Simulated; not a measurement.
# An O vacancy in perovskite NaTaO3, 39 atoms, charge 0

Wanted: path and barrier of the jump (PBEsol and HSE06).

Method: density functional theory, PAW datasets, plane waves.

## Step 1: The system as built

39 atoms (8 Na, 8 Ta, 23 O); a = 7.890 Å, b = 7.890 Å, c = 7.890 Å, α = 90.00°, β = 90.00°, γ = 90.00°. All atoms were shaken off their sites by about 0.02 Å along each axis; atoms next to an added one may be pushed further to make room. Defect site 1: (0.250, 0.250, 0.500).

Plan of the steps: (2) PBEsol relaxation at the single k point (¼, ¼, ¼), on 1 × NVIDIA GB300 Max-Q with 8 threads of Arm Neoverse-V2; (3) HSE06 single point at the single k point (¼, ¼, ¼), on 1 × NVIDIA GB300 Max-Q with 8 threads of Arm Neoverse-V2; (4) PBEsol band at the single k point (¼, ¼, ¼), on 1 × NVIDIA GB300 Max-Q with 8 threads of Arm Neoverse-V2; (5) HSE06 single point at the single k point (¼, ¼, ¼), on 1 × NVIDIA GB300 Max-Q with 8 threads of Arm Neoverse-V2.

## Step 2: Relaxation of the positions (PBEsol)

The input, in.yaml:

```yaml
crystal:
  lattice:
    - [7.890212, 0.000000, 0.000000]
    - [0.000000, 7.890212, 0.000000]
    - [0.000000, 0.000000, 7.890212]
  atoms:
    - { symbol: Na, position: [0.998713, 0.996572, 0.998510] }
    - { symbol: Na, position: [0.001404, 0.000686, 0.498106] }
    - { symbol: Na, position: [0.998981, 0.498661, 0.001635] }
    - { symbol: Na, position: [0.995369, 0.505461, 0.501983] }
    - { symbol: Na, position: [0.499616, 0.996907, 0.999329] }
    - { symbol: Na, position: [0.500743, 0.997479, 0.498700] }
    - { symbol: Na, position: [0.504697, 0.500950, 0.000677] }
    - { symbol: Na, position: [0.500888, 0.502031, 0.493225] }
    - { symbol: Ta, position: [0.245474, 0.250366, 0.249622] }
    - { symbol: Ta, position: [0.252744, 0.250800, 0.745090] }
    - { symbol: Ta, position: [0.252522, 0.752494, 0.256838] }
    - { symbol: Ta, position: [0.248318, 0.754295, 0.748544] }
    - { symbol: Ta, position: [0.748750, 0.251258, 0.254101] }
    - { symbol: Ta, position: [0.747905, 0.249482, 0.750562] }
    - { symbol: Ta, position: [0.745626, 0.750767, 0.245935] }
    - { symbol: Ta, position: [0.750347, 0.750876, 0.751326] }
    - { symbol: O, position: [0.243024, 0.248585, 0.999527] }
    - { symbol: O, position: [0.248148, 0.748041, 0.004481] }
    - { symbol: O, position: [0.249500, 0.749178, 0.502473] }
    - { symbol: O, position: [0.746742, 0.250430, 0.001646] }
    - { symbol: O, position: [0.749549, 0.246822, 0.498418] }
    - { symbol: O, position: [0.754638, 0.749384, 0.999757] }
    - { symbol: O, position: [0.751740, 0.750789, 0.501476] }
    - { symbol: O, position: [0.001992, 0.250940, 0.245897] }
    - { symbol: O, position: [0.999388, 0.249390, 0.746661] }
    - { symbol: O, position: [0.000576, 0.754611, 0.250842] }
    - { symbol: O, position: [0.997485, 0.749521, 0.750797] }
    - { symbol: O, position: [0.500785, 0.248702, 0.249542] }
    - { symbol: O, position: [0.500365, 0.250672, 0.748277] }
    - { symbol: O, position: [0.502950, 0.750690, 0.250255] }
    - { symbol: O, position: [0.504859, 0.752631, 0.752173] }
    - { symbol: O, position: [0.250948, 0.001853, 0.250986] }
    - { symbol: O, position: [0.250791, 0.003949, 0.745464] }
    - { symbol: O, position: [0.248166, 0.505239, 0.247817] }
    - { symbol: O, position: [0.249521, 0.493721, 0.749624] }
    - { symbol: O, position: [0.752604, 0.000265, 0.248769] }
    - { symbol: O, position: [0.744603, 0.998309, 0.747887] }
    - { symbol: O, position: [0.747432, 0.503003, 0.251403] }
    - { symbol: O, position: [0.749876, 0.499684, 0.750810] }
  symmetry: { detect: false }
kpoints:
  mp_grid: { grid: [1, 1, 1], shift: [0.25, 0.25, 0.25] }
hamiltonian:
  xc: pbesol
scf:
  occupations: { method: fermi_dirac, width: 0.01 }
relax:
  f_tol: 0.03
  max_steps: 80
  escape_saddle: false
  adjacent_minimum: "off"
output:
  forces: true
  eigenvalues: true
  populations: true
```

Command:

```sh
$ dft run in.yaml --threads 8 --pin off --max-ram 118750MiB --runs-dir r --events-out ev --progress --plain --backend cuda --devices 0,
```

The log of this run was not kept. Its report gave:

```
                           item             value
                    plane waves              9627
                       k points                 1
                          bands               196
                      electrons               314
SCF iterations of the last step                 8
               free energy (eV)      -103201.1635
        E at zero smearing (eV)      -103201.1635
              Fermi energy (eV)            10.097
           largest force (eV/Å)  0.018 on atom 20
```

Wall time 10 s (1 × NVIDIA GB300 Max-Q with 8 threads of Arm Neoverse-V2, shared host); peak host memory 1.9 GiB.

Step by step:

```
accepted step  energy change (eV)  largest force component (eV/Å)  SCF cycles
            1               0.000                           1.726           8
            2              -0.389                           0.551           6
            3              -0.481                           0.260           7
            4              -0.502                           0.105           6
            5              -0.538                           0.152           7
            6              -0.642                           0.470           8
            7              -0.682                           0.340           6
            8              -0.843                           0.234           7
            9              -0.865                           0.175          10
           10              -0.868                           0.147           6
           11              -0.872                           0.137           9
           12              -0.872                           0.152           8
           13              -0.874                           0.038           8
           14              -0.874                           0.017           8
```

Largest shifts, less the median shift:

```
atom  shift (Å)      dx      dy      dz
 O17      0.380   0.266  -0.272   0.003
 O32      0.325  -0.242  -0.033   0.216
 O26      0.323  -0.012  -0.264   0.185
 O39      0.308   0.227   0.006  -0.208
 O29      0.303   0.007   0.236  -0.191
 O31      0.302  -0.030  -0.239   0.181
 O27      0.299   0.025   0.225  -0.196
 O23      0.286  -0.213   0.190  -0.013
```

The shell about the vacant site (Å):

```
atom  before (Å)  after (Å)  own shift (Å)
Ta10       1.934      2.017          0.134
 Ta9       1.976      2.030          0.107
 O29       2.782      2.657          0.313
 O32       2.774      2.657          0.330
 O33       2.742      2.675          0.263
 O28       2.797      2.687          0.263
 Na6       2.808      2.741          0.073
 Na2       2.778      2.791          0.053
```

Spacing of the frontier levels at the single k point (¼, ¼, ¼): 0.71 eV (9.744 to 10.449 eV). This point lies off Γ, so the spacing can exceed the gap by much.

## Step 3: Single point with HSE06

The input, in.yaml:

```yaml
crystal:
  lattice:
    - [7.890212, 0.000000, 0.000000]
    - [0.000000, 7.890212, 0.000000]
    - [0.000000, 0.000000, 7.890212]
  atoms:
    - { symbol: Na, position: [0.994588, 0.994799, 0.995510] }
    - { symbol: Na, position: [0.997037, 0.002700, 0.502880] }
    - { symbol: Na, position: [0.993978, 0.509105, 0.001232] }
    - { symbol: Na, position: [0.997486, 0.505987, 0.500565] }
    - { symbol: Na, position: [0.502763, 0.998123, 0.000436] }
    - { symbol: Na, position: [0.496881, 0.005655, 0.500402] }
    - { symbol: Na, position: [0.508584, 0.509125, 0.005551] }
    - { symbol: Na, position: [0.501386, 0.507023, 0.499542] }
    - { symbol: Ta, position: [0.237501, 0.241524, 0.243222] }
    - { symbol: Ta, position: [0.259785, 0.262601, 0.755080] }
    - { symbol: Ta, position: [0.249837, 0.743486, 0.252502] }
    - { symbol: Ta, position: [0.250327, 0.762819, 0.750090] }
    - { symbol: Ta, position: [0.736867, 0.251220, 0.250219] }
    - { symbol: Ta, position: [0.758611, 0.251504, 0.747784] }
    - { symbol: Ta, position: [0.749623, 0.753149, 0.250451] }
    - { symbol: Ta, position: [0.748487, 0.751946, 0.749882] }
    - { symbol: O, position: [0.275321, 0.215368, 0.999388] }
    - { symbol: O, position: [0.223854, 0.767793, 0.999109] }
    - { symbol: O, position: [0.274502, 0.728901, 0.499882] }
    - { symbol: O, position: [0.734296, 0.275908, 0.999443] }
    - { symbol: O, position: [0.766487, 0.223634, 0.499032] }
    - { symbol: O, position: [0.773051, 0.725688, 0.999198] }
    - { symbol: O, position: [0.723265, 0.776106, 0.499214] }
    - { symbol: O, position: [0.000557, 0.276439, 0.239273] }
    - { symbol: O, position: [0.003527, 0.225541, 0.760829] }
    - { symbol: O, position: [0.997566, 0.722325, 0.273696] }
    - { symbol: O, position: [0.999213, 0.779241, 0.725455] }
    - { symbol: O, position: [0.497074, 0.220829, 0.267493] }
    - { symbol: O, position: [0.499874, 0.281742, 0.723538] }
    - { symbol: O, position: [0.497956, 0.774256, 0.223313] }
    - { symbol: O, position: [0.499581, 0.723540, 0.774583] }
    - { symbol: O, position: [0.218904, 0.998848, 0.277753] }
    - { symbol: O, position: [0.279503, 0.001534, 0.728780] }
    - { symbol: O, position: [0.272174, 0.495382, 0.235432] }
    - { symbol: O, position: [0.221590, 0.498357, 0.763316] }
    - { symbol: O, position: [0.774420, 0.999961, 0.223032] }
    - { symbol: O, position: [0.724000, 0.001406, 0.775390] }
    - { symbol: O, position: [0.720070, 0.500225, 0.272836] }
    - { symbol: O, position: [0.777252, 0.501705, 0.723832] }
  symmetry: { detect: false }
kpoints:
  mp_grid: { grid: [1, 1, 1], shift: [0.25, 0.25, 0.25] }
hamiltonian:
  xc: hse06
scf:
  occupations: { method: fermi_dirac, width: 0.01 }
output:
  forces: true
  eigenvalues: true
  populations: true
  eigenstates: { kpoints: [[0.25, 0.25, 0.25]], e_range: [-6.0, 6.0], localisation: true }
```

Command:

```sh
$ dft run in.yaml --threads 8 --pin off --max-ram 118750MiB --runs-dir r --events-out ev --progress --plain --backend cuda --devices 0,
```

The log of this run was not kept. Its report gave:

```
                   item             value
            plane waves              9627
               k points                 1
                  bands               196
              electrons               314
         SCF iterations                23
   outer exchange loops                 2
       free energy (eV)      -104444.8854
E at zero smearing (eV)      -104444.8854
      Fermi energy (eV)            10.276
   largest force (eV/Å)  0.382 on atom 10
```

It took 9.8 s on 1 × NVIDIA GB300 Max-Q with 8 threads of Arm Neoverse-V2, shared host; peak host memory 2.5 GiB.

The program warns that the k points sampled are too few to trust the gap.

Top filled level 9.562 eV, lowest empty level 10.990 eV: 1.43 eV apart at the single k point (¼, ¼, ¼). This point lies off Γ, so the spacing can exceed the gap by much.

Frontier states and how far they spread:

```
level (eV)  spin  filling  atoms sharing it  main element  its share  largest atom
      0.00  both     2.00               7.2            Ta       0.58   Ta10 (0.26)
      1.43  both     0.00              12.8            Ta       0.65   Ta15 (0.15)
      1.52  both     0.00              11.8            Ta       0.65   Ta15 (0.16)
      1.60  both     0.00              15.9            Ta       0.65   Ta13 (0.11)
      1.65  both     0.00              16.9            Ta       0.65             –
      1.69  both     0.00              14.8            Ta       0.65   Ta14 (0.13)
      1.81  both     0.00              12.2            Ta       0.63    Ta9 (0.17)
```

On these atoms HSE06 leaves forces up to 0.38 eV/Å (on Ta10), as they were relaxed at another level of theory (and may have been on other k points).

## Step 4: The band

Edit in.yaml of step 3 so:

```diff
@@ -49,9 +49,49 @@
 hamiltonian:
-  xc: hse06
+  xc: pbesol
 scf:
   occupations: { method: fermi_dirac, width: 0.01 }
-output:
-  forces: true
-  eigenvalues: true
-  populations: true
-  eigenstates: { kpoints: [[0.25, 0.25, 0.25]], e_range: [-6.0, 6.0], localisation: true }
+neb:
+  images: 5
+  f_tol: 0.06
+  max_iterations: 90
+  relax_end_points: true
+  final_atoms:
+    - { symbol: Na, position: [0.994588, 0.994799, 0.995510] }
+    - { symbol: Na, position: [0.997037, 0.002700, 0.502880] }
+    - { symbol: Na, position: [0.993978, 0.509105, 0.001232] }
+    - { symbol: Na, position: [0.997486, 0.505987, 0.500565] }
+    - { symbol: Na, position: [0.502763, 0.998123, 0.000436] }
+    - { symbol: Na, position: [0.496881, 0.005655, 0.500402] }
+    - { symbol: Na, position: [0.508584, 0.509125, 0.005551] }
+    - { symbol: Na, position: [0.501386, 0.507023, 0.499542] }
+    - { symbol: Ta, position: [0.237501, 0.241524, 0.243222] }
+    - { symbol: Ta, position: [0.259785, 0.262601, 0.755080] }
+    - { symbol: Ta, position: [0.249837, 0.743486, 0.252502] }
+    - { symbol: Ta, position: [0.250327, 0.762819, 0.750090] }
+    - { symbol: Ta, position: [0.736867, 0.251220, 0.250219] }
+    - { symbol: Ta, position: [0.758611, 0.251504, 0.747784] }
+    - { symbol: Ta, position: [0.749623, 0.753149, 0.250451] }
+    - { symbol: Ta, position: [0.748487, 0.751946, 0.749882] }
+    - { symbol: O, position: [0.275321, 0.215368, 0.999388] }
+    - { symbol: O, position: [0.223854, 0.767793, 0.999109] }
+    - { symbol: O, position: [0.274502, 0.728901, 0.499882] }
+    - { symbol: O, position: [0.734296, 0.275908, 0.999443] }
+    - { symbol: O, position: [0.766487, 0.223634, 0.499032] }
+    - { symbol: O, position: [0.773051, 0.725688, 0.999198] }
+    - { symbol: O, position: [0.723265, 0.776106, 0.499214] }
+    - { symbol: O, position: [0.000557, 0.276439, 0.239273] }
+    - { symbol: O, position: [0.003527, 0.225541, 0.760829] }
+    - { symbol: O, position: [0.997566, 0.722325, 0.273696] }
+    - { symbol: O, position: [0.999213, 0.779241, 0.725455] }
+    - { symbol: O, position: [0.497074, 0.220829, 0.267493] }
+    - { symbol: O, position: [0.250000, 0.250000, 0.500000] }
+    - { symbol: O, position: [0.497956, 0.774256, 0.223313] }
+    - { symbol: O, position: [0.499581, 0.723540, 0.774583] }
+    - { symbol: O, position: [0.218904, 0.998848, 0.277753] }
+    - { symbol: O, position: [0.279503, 0.001534, 0.728780] }
+    - { symbol: O, position: [0.272174, 0.495382, 0.235432] }
+    - { symbol: O, position: [0.221590, 0.498357, 0.763316] }
+    - { symbol: O, position: [0.774420, 0.999961, 0.223032] }
+    - { symbol: O, position: [0.724000, 0.001406, 0.775390] }
+    - { symbol: O, position: [0.720070, 0.500225, 0.272836] }
+    - { symbol: O, position: [0.777252, 0.501705, 0.723832] }
```

Command:

```sh
$ dft run in.yaml --threads 8 --pin off --max-ram 118750MiB --runs-dir r --events-out ev --progress --plain --backend cuda --devices 0,
```

The log of this run was not kept. Its report gave:

```
                           item             value
                    plane waves              9627
                       k points                 1
                          bands               196
                      electrons               314
SCF iterations of the last step                 6
               free energy (eV)      -103199.9797
        E at zero smearing (eV)      -103199.9797
              Fermi energy (eV)            10.147
           largest force (eV/Å)  0.017 on atom 10
```

It took 32 s on 1 × NVIDIA GB300 Max-Q with 8 threads of Arm Neoverse-V2, shared host; peak host memory 2.2 GiB.

The converged band, image by image:

```
image  path (Å)  energy (eV)  O29: x      y  z (Å)
    0      0.00        0.000   3.944  2.223  5.711
    1      0.54        0.169   3.867  2.131  5.381
    2      1.08        0.807   3.665  2.144  4.927
    3      1.62        1.184   3.354  2.166  4.529
    4      2.31        0.602   2.813  2.167  4.162
    5      3.01        0.037   2.241  2.167  3.981
    6      3.70        0.000   1.881  2.177  3.958
```

At the highest image the nearest atoms to O29 are Ta10 at 1.82 Å, Na8 at 2.21 Å, Na6 at 2.31 Å, O28 at 2.73 Å, O21 at 2.74 Å.

The barrier read from these images is 1.18 eV, at the single k point (¼, ¼, ¼) in a cell of 39 atoms; the order of the top was left open.

(Part 1 of 2 ends here.)
